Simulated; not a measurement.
# AgPd7: levels at named points, part 2 of 2

Aim: the gap, band edges and levels at named points of AgPd7.

DFT PBEsol, scalar-relativistic, plane waves, PAW. Earlier steps stand in the parts before.

### 4 The run at PBEsol

Input file input.yaml:

```yaml
crystal:
  lattice:
    - [-3.8978076002, -3.8944367365, 3.8944367365]
    - [3.8978076002, 3.8983630953, 3.8983630953]
    - [-3.8978076002, 3.8944367365, -3.8944367365]
  atoms:
    - { symbol: Ag, position: [8.25645e-05, 0.0, -8.25645e-05] }
    - { symbol: Ag, position: [0.2499174355, 0.0, 0.7500825645] }
    - { symbol: Pd, position: [-0.0024233043, 0.2524298487, 0.7475766957] }
    - { symbol: Pd, position: [0.5001789348, 0.0, 0.4998210652] }
    - { symbol: Pd, position: [0.2511560241, 0.2523120482, 0.5011560241] }
    - { symbol: Pd, position: [-0.0004398999, 0.4989084039, 0.4993483038] }
    - { symbol: Pd, position: [0.7498210652, 0.0, 0.2501789348] }
    - { symbol: Pd, position: [0.504853153, 0.2524298487, 0.254853153] }
    - { symbol: Pd, position: [0.2504398999, 0.5010915961, 0.2506516962] }
    - { symbol: Pd, position: [-0.0011560241, 0.7476879518, 0.2488439759] }
    - { symbol: Pd, position: [0.7511560241, 0.2523120482, 0.0011560241] }
    - { symbol: Pd, position: [0.5006516962, 0.5010915961, 0.0004398999] }
    - { symbol: Pd, position: [0.2524233043, 0.7475701513, 0.0024233043] }
    - { symbol: Pd, position: [0.7493483038, 0.4989084039, 0.7495601001] }
    - { symbol: Pd, position: [0.4988439759, 0.7476879518, 0.7488439759] }
    - { symbol: Pd, position: [0.745146847, 0.7475701513, 0.495146847] }
basis:
  ecutwfc: 420
kpoints:
  mp_grid: { grid: [6, 6, 6] }
  band_path:
    path:
      - [0.0, 0.0, 0.0]
      - [0.16666667, -0.16666667, 0.16666667]
      - [0.0, 0.0, -0.5]
    npoints: 1
hamiltonian:
  xc: pbesol
scf:
  occupations: { method: gaussian, width: 0.1 }
  n_extra_bands: 11
output:
  forces: true
  stress: true
  eigenvalues: true
```

On the command line:

```sh
$ dft run input.yaml --threads 4 --pin off --max-ram 10240MiB --backend cpu --events-out ev --progress --plain --runs-dir out
```

The program printed:

```text
Warning: RAYON_NUM_THREADS=4 ignored (pool sized by the plan → 4); use --threads N
scf.n_extra_bands = 11 over 145 filled bands (N_el = 290.0): the run solves 156 bands
Engine: dft, x86_64-unknown-linux-gnu
Pseudopotentials: kind: paw
Pseudopotential: Ag, paw, valence charge 19, recommended cutoff 420 eV (normal), Ag.paw
Pseudopotential: Pd, paw, valence charge 18, recommended cutoff 420 eV (normal), Pd.paw
Functional definition: PBEsol
  exchange = pbesol_x
  correlation = pbesol_c
Crystal: 16 atoms, lattice volume = 236.705 Å³
Basis set: ecut = 420 eV, 4585 PW (Γ), exchange–correlation on 96×96×96 points (8 copies of the dense FFT grid, shifted against one another)
Bands: 156, of which v1, the nominal top of the filled ones, is band 145 counted from 1 (144 counted from 0)
Symmetry: 8 space group operations
Space group: Fmmm (ITA 69), of the structure as read, at distance tolerance 6.2e-5 Å
k-points: 46 of 216
Non-local potential: Ag, projectors of the file, l = 0: 3, l = 1: 2, l = 2: 2, l = 3: 1
Non-local potential: Pd, projectors of the file, l = 0: 2, l = 1: 2, l = 2: 2, l = 3: 1
PAW form: soft (Blöchl's): semilocal exchange-correlation on the pseudo side does not see the compensation charge
PAW frozen core: Ag, regenerated for the run's functional, and the local potential with it (the file was generated under x = pbe(κ = 0.804, μ = 0.2195149727645171), c = pbe(β = 0.06672455060314922))
PAW frozen core: Pd, regenerated for the run's functional, and the local potential with it (the file was generated under x = pbe(κ = 0.804, μ = 0.2195149727645171), c = pbe(β = 0.06672455060314922))
PAW one-centre angular grid: Ag, 590 points (default); XC on 64 Gauss nodes
PAW one-centre angular grid: Pd, 590 points (default); XC on 64 Gauss nodes
Initial density: superposition of atomic densities (neutral atoms: chi_scale 0, normalization atom), corrected by the library's trained network
Initial wavefunctions: pseudopotential atomic-orbital guess
Functional: x = pbesol(κ = 0.804, μ = 0.12345679012345678), c = pbesol(β = 0.046)
SCF iter   1: F=—  HF=-111737.659616 eV  |F-HF|=—  |Δ(HF+E_count)|=         —  Δρ=1.07e-2  dr2=2.35e-1  ethr=1.77e-3  ⟨swp⟩=5.0  Hψ=25470  notcnv=0
preconditioner: auto → Kerker (q_TF=auto, 2.822 Å⁻¹)  [metal: Δε(μ)=0.001 eV  Ē_g=4.646 eV  σ=0.100 eV  W_gap=0.01  n_scr=86 (ndim 8)  ℏωp=30.7 eV  f_vac=0.000  D(μ)=31.87/eV (n_scr^D=458)]
SCF iter   2: F=—  HF=-111737.610016 eV  |F-HF|=—  |Δ(HF+E_count)|=   4.96e-2  Δρ=3.77e-3  dr2=3.17e-2  ethr=8.09e-5  ⟨swp⟩=2.1  Hψ=12929  notcnv=0
SCF iter   3: F=—  HF=-111737.603069 eV  |F-HF|=—  |Δ(HF+E_count)|=   6.95e-3  Δρ=7.54e-4  dr2=1.58e-3  ethr=1.09e-5  ⟨swp⟩=2.0  Hψ=10273  notcnv=0
SCF iter   4: F=—  HF=-111737.602801 eV  |F-HF|=—  |Δ(HF+E_count)|=   2.68e-4  Δρ=1.58e-4  dr2=1.76e-4  ethr=5.45e-7  ⟨swp⟩=2.1  Hψ=10205  notcnv=0
SCF iter   5: F=—  HF=-111737.602789 eV  |F-HF|=—  |Δ(HF+E_count)|=   1.18e-5  Δρ=6.32e-5  dr2=1.00e-5  ethr=6.05e-8  ⟨swp⟩=2.0  Hψ=10669  notcnv=0
SCF iter   6: F=—  HF=-111737.602425 eV  |F-HF|=—  |Δ(HF+E_count)|=   3.64e-4  Δρ=2.00e-5  dr2=1.62e-6  ethr=3.45e-9  ⟨swp⟩=2.1  Hψ=13331  notcnv=0
SCF iter   7: F=-111737.602424 eV  HF=-111737.602424 eV  |F-HF|=4.86e-8  |Δ(HF+E_count)|=   2.79e-7  Δρ=4.79e-6  dr2=7.77e-8  ethr=3.45e-11  ⟨swp⟩=5.4  Hψ=27077  notcnv=0
SCF 1 converged in 7 iterations: F = -111737.602424 eV  dr2 = 7.77e-8
NSCF: frozen V_eff on 3 k-points
SCF converged after 7 iterations
Free energy (F): -111737.602424 eV
Harris-Foulkes:  -111737.602424 eV  (|F-HF|=4.86e-8)
Internal energy: -111737.442029 eV  (E = F + TS)
E sigma→0 (E₀):  -111737.522227 eV
Entropy (-TS):   -0.160395 eV (-10.025 meV/atom)
Fermi energy:    19.588801 eV
--- Per-component energies (eV) ---
  E_band       = -2315.168831
  E_kinetic    = 8248.109409
  E_local      = -28506.457955  (includes V_loc(G=0)·N_el)
  E_nonlocal   = 3235.380889
  E_hartree    = 11786.027595
  E_xc         = -2717.009709
  E_vxc        = -3427.992881  (∫ρ·V_xc dr)
  E_paw        = -59256.651983  (= ΣΔE_a)
  E_vpaw       = -5436.243421  (= ΣTr[D̂ρ^β])
  E_aug_tail   = 0.003823  (compensation charges beyond the density's cutoff)
  E_ewald      = -44531.724913
  E_core_change = 4.880815  (= ΣΔE_core)
  E_smearing   = -0.160395  (= −TS)
  E_closure    = 0.000000  (closes the sum)
  Σ components = -111737.602424   (vs F -111737.602424, Δ=0.00e0)
--- Forces (eV/Å), atoms counted from 1 ---
  atom   1  Ag     0.00000000    -0.00031781     0.00031781
  atom   2  Ag     0.00000000     0.00031781    -0.00031781
  atom   3  Pd    -0.00009316     0.00017346     0.00017346
  atom   4  Pd     0.00000000    -0.00036054     0.00036054
  atom   5  Pd     0.00000000    -0.00010903    -0.00010903
  atom   6  Pd     0.00000000    -0.00031583     0.00035462
  atom   7  Pd     0.00000000     0.00036054    -0.00036054
  atom   8  Pd     0.00009316     0.00017346     0.00017346
  atom   9  Pd     0.00000000     0.00031583    -0.00035462
  atom  10  Pd     0.00000000     0.00010903     0.00010903
  atom  11  Pd     0.00000000    -0.00010903    -0.00010903
  atom  12  Pd     0.00000000    -0.00035462     0.00031583
  atom  13  Pd     0.00009316    -0.00017346    -0.00017346
  atom  14  Pd     0.00000000     0.00035462    -0.00031583
  atom  15  Pd     0.00000000     0.00010903     0.00010903
  atom  16  Pd    -0.00009316    -0.00017346    -0.00017346
  max |Σ_I F_I| component: 8.67e-19 eV/Å
--- Stress (GPa, compression-positive) ---
        0.000339       0.000000      -0.000000
        0.000000       0.009631      -0.000656
       -0.000000      -0.000656       0.009631
  P = ⅓ Tr σ = 0.0065 GPa (0.065 kbar)
--- Band table (eV; the first three rows and the last of 46) ---
  k-point 0: bands = ["-71.7786", "-71.7727", "-64.4003", "-64.3580", "-64.3561", "-64.3557", "-64.3552", "-64.3546", "-64.3523", "-64.3519", "-64.3511", "-64.3459", "-64.3442", "-64.3369", "-64.3316", "-64.3293", "-35.3206", "-35.2854", "-35.2818", "-35.2775", "-35.2751", "-35.2449", "-30.3071", "-30.3056", "-30.2992", "-30.2502", "-30.2484", "-30.2427", "-30.2371", "-30.2271", "-30.2125", "-30.1928", "-30.1914", "-30.1798", "-30.1758", "-30.1433", "-30.1309", "-30.1308", "-30.1231", "-30.1228", "-30.1208", "-30.1083", "-30.0918", "-30.0888", "-30.0882", "-30.0801", "-30.0761", "-30.0751", "-30.0744", "-30.0323", "-30.0190", "-30.0165", "-30.0148", "-30.0086", "-30.0078", "-30.0020", "-29.9991", "-29.9836", "-29.9835", "-29.9755", "-29.9688", "-29.9476", "-29.9427", "-29.9419", "12.2581", "13.8921", "13.9763", "14.0768", "14.1799", "14.1840", "14.2229", "14.9698", "15.0932", "15.1470", "15.1974", "15.2228", "15.3421", "15.5599", "15.5764", "15.5803", "15.6294", "15.6566", "15.6647", "15.7487", "15.7631", "15.8128", "15.8662", "15.8783", "15.8882", "15.9129", "15.9314", "15.9824", "15.9978", "16.1132", "16.1206", "16.1234", "16.1267", "16.1299", "16.1443", "16.4912", "16.4931", "16.4965", "16.5067", "16.5151", "16.5221", "16.5286", "16.5392", "16.6368", "16.6953", "16.6953", "17.2225", "17.2670", "17.2718", "17.3096", "17.6631", "17.7065", "17.7217", "17.7225", "17.7409", "17.7464", "17.7538", "17.7671", "17.7683", "17.7722", "17.8909", "18.0380", "18.1035", "18.1918", "18.2999", "18.3062", "18.3266", "18.3720", "18.3752", "18.3793", "18.3879", "18.3941", "19.3368", "19.4458", "19.5154", "19.5877", "19.7315", "19.7385", "19.7696", "19.7775", "19.9209", "21.5718", "21.6143", "21.6802", "21.7126", "21.7151", "21.7214", "21.7255", "21.7294", "21.7363", "21.7394", "21.8555"]
  k-point 1: bands = ["-71.7786", "-71.7727", "-64.3982", "-64.3637", "-64.3576", "-64.3570", "-64.3566", "-64.3560", "-64.3509", "-64.3500", "-64.3469", "-64.3443", "-64.3432", "-64.3375", "-64.3321", "-64.3290", "-35.3207", "-35.2854", "-35.2818", "-35.2776", "-35.2751", "-35.2449", "-30.3008", "-30.2992", "-30.2929", "-30.2587", "-30.2546", "-30.2529", "-30.2465", "-30.2299", "-30.2161", "-30.2006", "-30.1908", "-30.1824", "-30.1726", "-30.1537", "-30.1434", "-30.1345", "-30.1166", "-30.1074", "-30.1051", "-30.1002", "-30.0927", "-30.0826", "-30.0797", "-30.0742", "-30.0691", "-30.0673", "-30.0626", "-30.0319", "-30.0242", "-30.0213", "-30.0150", "-30.0118", "-30.0073", "-30.0038", "-30.0001", "-29.9867", "-29.9825", "-29.9759", "-29.9697", "-29.9594", "-29.9466", "-29.9447", "12.4253", "13.9790", "14.0621", "14.1692", "14.2368", "14.2445", "14.2993", "14.8264", "14.9190", "15.0035", "15.0712", "15.1227", "15.1929", "15.2346", "15.2901", "15.4147", "15.4391", "15.5296", "15.5620", "15.6331", "15.6580", "15.7376", "15.7580", "15.7928", "15.8561", "15.8676", "16.0243", "16.0598", "16.0972", "16.2215", "16.2359", "16.2457", "16.2855", "16.3393", "16.3786", "16.3998", "16.4353", "16.4754", "16.5297", "16.5547", "16.6008", "16.6142", "16.6499", "16.7156", "16.7796", "16.7902", "17.2033", "17.2427", "17.2918", "17.3420", "17.4519", "17.4976", "17.6289", "17.6914", "17.7300", "17.7465", "17.7798", "17.9450", "17.9787", "18.0616", "18.1161", "18.1389", "18.2377", "18.2560", "18.3077", "18.4027", "18.4402", "18.4856", "18.5621", "18.6272", "18.7292", "18.7461", "19.2302", "19.2586", "19.3101", "19.3524", "19.4568", "19.4727", "19.5993", "19.6878", "19.8140", "20.3491", "20.9351", "20.9570", "20.9725", "20.9828", "21.7729", "21.7804", "22.5095", "22.5348", "22.5491", "22.5575"]
  k-point 2: bands = ["-71.7786", "-71.7727", "-64.3925", "-64.3733", "-64.3600", "-64.3596", "-64.3574", "-64.3572", "-64.3478", "-64.3470", "-64.3431", "-64.3426", "-64.3422", "-64.3391", "-64.3329", "-64.3283", "-35.3207", "-35.2852", "-35.2819", "-35.2777", "-35.2750", "-35.2448", "-30.2878", "-30.2872", "-30.2830", "-30.2794", "-30.2698", "-30.2577", "-30.2523", "-30.2397", "-30.2237", "-30.2177", "-30.1987", "-30.1855", "-30.1697", "-30.1580", "-30.1409", "-30.1174", "-30.1065", "-30.1008", "-30.0968", "-30.0920", "-30.0912", "-30.0826", "-30.0635", "-30.0607", "-30.0532", "-30.0501", "-30.0451", "-30.0330", "-30.0284", "-30.0240", "-30.0216", "-30.0155", "-30.0124", "-30.0039", "-30.0008", "-29.9951", "-29.9869", "-29.9806", "-29.9803", "-29.9700", "-29.9587", "-29.9456", "12.9028", "14.1971", "14.2862", "14.3039", "14.3519", "14.3836", "14.4418", "14.5174", "14.5974", "14.7240", "14.7767", "14.8556", "14.9407", "14.9662", "14.9850", "15.2089", "15.2324", "15.2537", "15.2688", "15.3790", "15.3926", "15.6153", "15.6479", "15.7288", "15.8568", "15.9407", "15.9990", "16.0886", "16.1009", "16.2199", "16.2837", "16.3286", "16.4080", "16.4987", "16.5384", "16.6108", "16.6347", "16.6503", "16.6714", "16.7198", "16.7916", "16.8720", "16.9189", "16.9564", "16.9847", "17.0165", "17.1622", "17.1769", "17.2401", "17.2724", "17.3406", "17.3921", "17.4724", "17.6166", "17.6798", "17.6928", "17.8412", "18.0779", "18.1535", "18.2173", "18.2749", "18.3931", "18.4201", "18.4627", "18.5176", "18.6129", "18.6741", "18.7253", "18.8367", "18.8456", "18.9419", "18.9861", "19.0181", "19.0325", "19.2190", "19.2383", "19.2531", "19.2562", "19.3895", "19.4478", "19.5057", "19.6285", "20.1997", "20.2243", "20.2343", "20.2511", "21.9317", "21.9445", "22.4919", "22.5017", "23.4842", "23.5003"]
  k-point 45: bands = ["-71.7786", "-71.7727", "-64.3739", "-64.3736", "-64.3721", "-64.3682", "-64.3589", "-64.3576", "-64.3553", "-64.3548", "-64.3439", "-64.3369", "-64.3359", "-64.3346", "-64.3326", "-64.3247", "-35.3209", "-35.2849", "-35.2822", "-35.2780", "-35.2747", "-35.2447", "-30.3417", "-30.3369", "-30.3077", "-30.2915", "-30.2304", "-30.2141", "-30.2125", "-30.2123", "-30.1997", "-30.1949", "-30.1868", "-30.1787", "-30.1690", "-30.1499", "-30.1466", "-30.1452", "-30.1292", "-30.1139", "-30.1133", "-30.1097", "-30.0847", "-30.0684", "-30.0556", "-30.0553", "-30.0514", "-30.0449", "-30.0412", "-30.0290", "-30.0200", "-30.0184", "-30.0108", "-30.0093", "-30.0049", "-30.0031", "-30.0009", "-30.0009", "-29.9896", "-29.9854", "-29.9835", "-29.9834", "-29.9773", "-29.9661", "13.9879", "14.0152", "14.0331", "14.1016", "14.2917", "14.3329", "14.4140", "14.4204", "14.4249", "14.5393", "14.8346", "14.9008", "14.9305", "14.9968", "15.0078", "15.1193", "15.1405", "15.1942", "15.2265", "15.2385", "15.2568", "15.5233", "15.6468", "15.7701", "15.8428", "15.9562", "15.9647", "16.0116", "16.1860", "16.1862", "16.1956", "16.1981", "16.2074", "16.2091", "16.2806", "16.3703", "16.3869", "16.4822", "16.5795", "16.6621", "16.6910", "16.7165", "17.3080", "17.3273", "17.3952", "17.4635", "17.4807", "17.5003", "17.6758", "17.7406", "17.7477", "17.7646", "17.8422", "17.8473", "17.9276", "17.9829", "18.0026", "18.0349", "18.0583", "18.0677", "18.0725", "18.0886", "18.1046", "18.2417", "18.3104", "18.3637", "18.7106", "18.7786", "18.8234", "18.8996", "18.9579", "18.9748", "19.2813", "19.3082", "19.3756", "19.4120", "19.4827", "19.5182", "19.5195", "19.5617", "19.7348", "19.7975", "19.8010", "19.8334", "19.8446", "19.9228", "20.3701", "20.3720", "20.4350", "20.4420", "26.5366", "26.5376"]
```

It took 33 s on 4 threads of AMD EPYC 7R43 (Zen 3), shared host; peak memory 1.8 GiB.

Levels at named points, in eV from the top of the last band filled by count:

| point | band 143 | band 144 | band 145 | band 146 | band 147 | band 148 |
| --- | --- | --- | --- | --- | --- | --- |
| Γ | -0.15 | -0.14 | 0.00 | 1.65 | 1.69 | 1.76 |
| top* | -0.41 | -0.32 | 0.00 | 0.39 | 0.41 | 0.44 |
| bottom* | -0.53 | -0.48 | -0.44 | -0.44 | -0.31 | -0.28 |

* Points where the relaxation's level has its edges, typed into the path; another level's edges can lie beside them.

### 5 All levels side by side

| level | k mesh | gap (eV) | least direct gap (eV) | top at | bottom at | CPU time (s) |
| --- | --- | --- | --- | --- | --- | --- |
| PBEsol | 6×6×6 | 0.00 | 0.00 | (0.17, -0.17, 0.17) | (0.00, 0.00, -0.50) | 130 |

Gaps are by band count over the mesh and the named points; a gap of 0 means that the bands overlap or touch.

### 6 Summary of results

What follows sums up all 2 parts. Changes of volume or cell count from the first structure of part 1.

```
                                                               quantity                                                                        value
                                            relaxed cell (conventional)  a = 7.796 Å, b = 11.015 Å, c = 11.026 Å, α = 90.00°, β = 90.00°, γ = 90.00°
                                                   space group (0.01 Å)                                                                Fmmm (No. 69)
                                                                 volume                                                                14.79 Å³/atom
formation energy (elements from runs with the same settings, not shown)                                                                +0.01 eV/atom
                                                            gap, PBEsol                                                                      0.00 eV
```

The cell shrank by 1.5 % in volume on relaxing. At PBEsol the bands touch or overlap.
